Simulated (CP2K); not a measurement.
**GFN1-xTB run of C2H6Cu (CuMe2)**

What is the energy difference between two shapes of C2H6Cu (CuMe2) at GFN1-xTB? 

The results are computed with CP2K 2026.2.

2 further runs of the same task are left out: 2 set aside as unsound or not needed.

### Step 1. The molecule

C2H6Cu: 9 atoms, total charge 0, spin state doublet. SMILES: `[CH3][Cu][CH3]`. The shape comes from GFN2-xTB, which is rough for such elements, and wasn't checked as a minimum.

Bond lengths: Cu1–C2 2.046 Å, Cu1–C6 2.046 Å, C2–H3 1.097 Å, C2–H4 1.097 Å, C2–H5 1.097 Å, C6–H7 1.097 Å, C6–H8 1.097 Å, C6–H9 1.097 Å. Some angles: C2–Cu1–C6 180.0°, Cu1–C2–H3 112.2°, Cu1–C2–H4 112.2°, Cu1–C2–H5 112.1°, Cu1–C6–H7 112.2°, Cu1–C6–H8 112.2°, Cu1–C6–H9 112.2°, H3–C2–H4 106.7°, H3–C2–H5 106.7°, H4–C2–H5 106.6°.

### Step 2. Energy and gradient at GFN1-xTB

Contents of gas.inp:

```
&GLOBAL
    PROJECT_NAME gas
    RUN_TYPE ENERGY_FORCE
    PRINT_LEVEL MEDIUM
&END

&FORCE_EVAL
    METHOD QS
    &DFT
        CHARGE 0
        MULTIPLICITY 2
        UKS T
        &QS
            METHOD XTB
            EPS_DEFAULT 1.0E-10
            &XTB
                GFN_TYPE 1
                CHECK_ATOMIC_CHARGES F
            &END
        &END
        &POISSON
            PERIODIC NONE
            POISSON_SOLVER ANALYTIC
        &END
        &SCF
            SCF_GUESS ATOMIC
            EPS_SCF 1.0E-06
            MAX_SCF 40
            &OT ON
                MINIMIZER CG
                PRECONDITIONER FULL_ALL
            &END
            &OUTER_SCF
                EPS_SCF 1.0E-06
                MAX_SCF 5
            &END
        &END
        &PRINT
            &MOMENTS
                PERIODIC F
                REFERENCE COM
                MAX_MOMENT 1
            &END
            &MO_CUBES
                NLUMO 3
                NHOMO -1
                WRITE_CUBE F
            &END
            &HIRSHFELD OFF
            &END
        &END
    &END
    &SUBSYS
        &CELL
            ABC [angstrom] 10 9.8 12.9
            PERIODIC NONE
        &END
        &COORD
            Cu     5.001520     4.880280     6.449920
            C      4.998420     4.866190     8.495820
            H      4.564490     5.782000     8.915340
            H      6.009670     4.777850     8.911000
            H      4.418790     4.028330     8.901780
            C      5.005320     4.894780     4.403870
            H      3.990330     4.899840     3.988360
            H      5.513710     4.018000     3.984660
            H      5.514840     5.776890     3.997550
        &END
    &END
    &PRINT
        &FORCES ON
        &END
    &END
&END
```

Started as:

```
$ OMP_NUM_THREADS=1 cp2k.psmp gas.inp > gas.out
```

The log of the run:

```text
CP2K| version string:                                       CP2K version 2026.2
[...]
 GLOBAL| Method name                                                        CP2K
[...]
 GLOBAL| Run type                                                   ENERGY_FORCE
[...]
                             - Atoms:                                          9
[...]
                             - Spherical basis functions:                     29
[...]
 Number of electrons:                                                         13
[...]
     1 OT CG       0.15E+00    0.0     0.01405908       -11.8316701734 -1.18E+01
[...]
     8 OT CG       0.42E+00    0.0     0.00000088       -11.8517657132 -2.58E-09
  *** SCF run converged in     8 steps ***
[...]
 TB_DIPOLE| Moment [Debye]         -0.00045524      -0.00034994       0.00128441
 TB_DIPOLE| Derivative [a.u.]       0.00000000       0.00000000       0.00000000
[...]
 ENERGY| Total FORCE_EVAL ( QS ) energy [hartree]            -11.851765713357944
 FORCES| Atomic forces [hartree/bohr]
 FORCES|   Atom     x               y               z               |f|
 FORCES|      1  4.19216495E-05  2.35306266E-05 -2.65264690E-05   5.49069089E-05
 FORCES|      2  1.68528024E-05 -1.01222617E-05 -7.50973349E-03   7.50975923E-03
 FORCES|      3  1.04750207E-03 -2.20417027E-03 -9.95410641E-04   2.63561559E-03
 FORCES|      4 -2.32603823E-03  2.97230704E-04 -1.01566375E-03   2.55545941E-03
 FORCES|      5  1.25407671E-03  1.97159044E-03 -9.50427045E-04   2.52253619E-03
 FORCES|      6  2.58309542E-05  2.85512388E-05  7.50524392E-03   7.50534267E-03
 FORCES|      7  2.38936419E-03 -1.26164625E-04  9.80608271E-04   2.58584054E-03
 FORCES|      8 -1.29881960E-03  2.02941660E-03  1.00356698E-03   2.61009785E-03
 FORCES|      9 -1.15069054E-03 -2.00986246E-03  1.00834223E-03   2.52594336E-03
 FORCES| Sum     1.61762964E-16 -1.33140027E-16 -2.36356074E-17
 FORCES| Total atomic force                                       2.10836821E-16
[...]
```

It took 0.77 s on 1 thread of Arm Neoverse N1, shared host; peak memory 0.15 GiB.

### Step 3. The distorted shape, same level

Contents of calc.inp:

```
&FORCE_EVAL
    METHOD Quickstep
    &DFT
        MULTIPLICITY 2
        UKS T
        &QS
            METHOD XTB
            EPS_DEFAULT 1.0E-10
            &XTB
                GFN_TYPE 1
                CHECK_ATOMIC_CHARGES F
            &END XTB
        &END QS
        &POISSON
            PERIODIC NONE
            POISSON_SOLVER ANALYTIC
        &END POISSON
        &SCF
            SCF_GUESS ATOMIC
            EPS_SCF 1.0E-06
            MAX_SCF 40
            &OT
                MINIMIZER CG
                PRECONDITIONER FULL_ALL
            &END OT
            &OUTER_SCF
                EPS_SCF 1.0E-06
                MAX_SCF 5
            &END OUTER_SCF
        &END SCF
        &PRINT
            &MOMENTS
                PERIODIC F
                REFERENCE COM
                MAX_MOMENT 1
            &END MOMENTS
            &MO_CUBES
                NLUMO 3
                NHOMO -1
                WRITE_CUBE F
            &END MO_CUBES
            &HIRSHFELD OFF
            &END HIRSHFELD
        &END PRINT
    &END DFT
    &SUBSYS
        &CELL
            ABC 10 9.8 13
            PERIODIC NONE
        &END CELL
        &COORD
            Cu     5.072662     5.002411     6.462256
            C      5.059479     4.937964     8.578914
            H      4.682342     5.772702     8.909977
            H      5.986397     4.852280     9.007352
            H      4.465000     4.006978     8.935506
            C      5.062492     4.936348     4.473935
            H      4.013603     4.949558     4.004562
            H      5.585027     4.039755     3.992648
            H      5.516935     5.793022     4.044841
        &END COORD
    &END SUBSYS
    &PRINT
        &FORCES ON
        &END FORCES
    &END PRINT
&END FORCE_EVAL

&GLOBAL
    PROJECT_NAME calc
    RUN_TYPE ENERGY_FORCE
    PRINT_LEVEL MEDIUM
&END GLOBAL
```

Started as:

```
$ OMP_NUM_THREADS=1 cp2k.psmp -i calc.inp > calc.out 2>&1
```

The log of the run:

```text
CP2K| version string:                                       CP2K version 2026.2
[...]
 GLOBAL| Method name                                                        CP2K
[...]
 GLOBAL| Run type                                                   ENERGY_FORCE
[...]
                             - Atoms:                                          9
[...]
                             - Spherical basis functions:                     29
[...]
 Number of electrons:                                                         13
[...]
     1 OT CG       0.15E+00    0.0     0.01421705       -11.8088925193 -1.18E+01
[...]
    13 OT CG       0.31E+00    0.0     0.00000037       -11.8296343213 -2.88E-10
  *** SCF run converged in    13 steps ***
[...]
 TB_DIPOLE| Moment [Debye]          0.05572167       0.19155889       0.07356732
 TB_DIPOLE| Derivative [a.u.]       0.00000000       0.00000000       0.00000000
[...]
 ENERGY| Total FORCE_EVAL ( QS ) energy [hartree]            -11.829634321285914
 FORCES| Atomic forces [hartree/bohr]
 FORCES|   Atom     x               y               z               |f|
 FORCES|      1  3.89065330E-04 -6.88518795E-03  1.63523933E-02   1.77470548E-02
 FORCES|      2 -1.30691503E-02 -1.06057719E-01 -6.29453576E-02   1.24020807E-01
 FORCES|      3 -4.95861811E-02  8.66455073E-02  3.80567495E-02   1.06838895E-01
 FORCES|      4  4.88803463E-02 -7.47971540E-03  1.74551516E-02   5.24396484E-02
 FORCES|      5  1.32412558E-02  3.05664115E-02 -1.06734980E-02   3.49794215E-02
 FORCES|      6 -2.40895285E-02 -3.09038318E-02 -1.65936177E-02   4.25523249E-02
 FORCES|      7  2.35127874E-02 -3.70997416E-03  1.36415506E-02   2.74355059E-02
 FORCES|      8 -1.22695210E-02  1.96806989E-02  1.32405511E-02   2.67054909E-02
 FORCES|      9  1.29909260E-02  1.81438105E-02 -8.53392286E-03   2.38912087E-02
 FORCES| Sum    -5.20417043E-17  1.73472348E-16 -4.85722573E-17
 FORCES| Total atomic force                                       1.87510689E-16
[...]
```

Wall time 0.91 s (1 thread of Arm Neoverse N1, shared host); peak memory 0.15 GiB.

### Step 4. Summary of results

Level: GFN1-xTB.

| quantity | value |
| --- | --- |
| first shape: total energy | -11.85177 Eh |
| first shape: dipole moment (from atomic charges alone) | 0.00 D |
| first shape: HOMO energy (highest over α and β) | -10.96 eV |
| first shape: dispersion energy | -4.85 kJ/mol |
| first shape: largest force on an atom | 0.386 eV/Å |
| distorted shape: total energy | -11.82963 Eh |
| distorted shape: dipole moment (from atomic charges alone) | 0.21 D |
| distorted shape: HOMO energy (highest over α and β) | -10.95 eV |
| distorted shape: dispersion energy | -4.85 kJ/mol |
| distorted shape: largest force on an atom | 6.377 eV/Å |
| energy change with the atoms displaced | 0.602 eV |

**Reading.** With the atoms displaced the energy rises by 0.60 eV (13.9 kcal/mol). The first shape isn't relaxed at this level, so the change isn't measured from a minimum. The largest force (first shape) is 0.39 eV/Å: the shape isn't a stationary point for this species at this level. The dipole (distorted shape) comes from point charges on the atoms alone, without atomic dipoles, so it is partial.
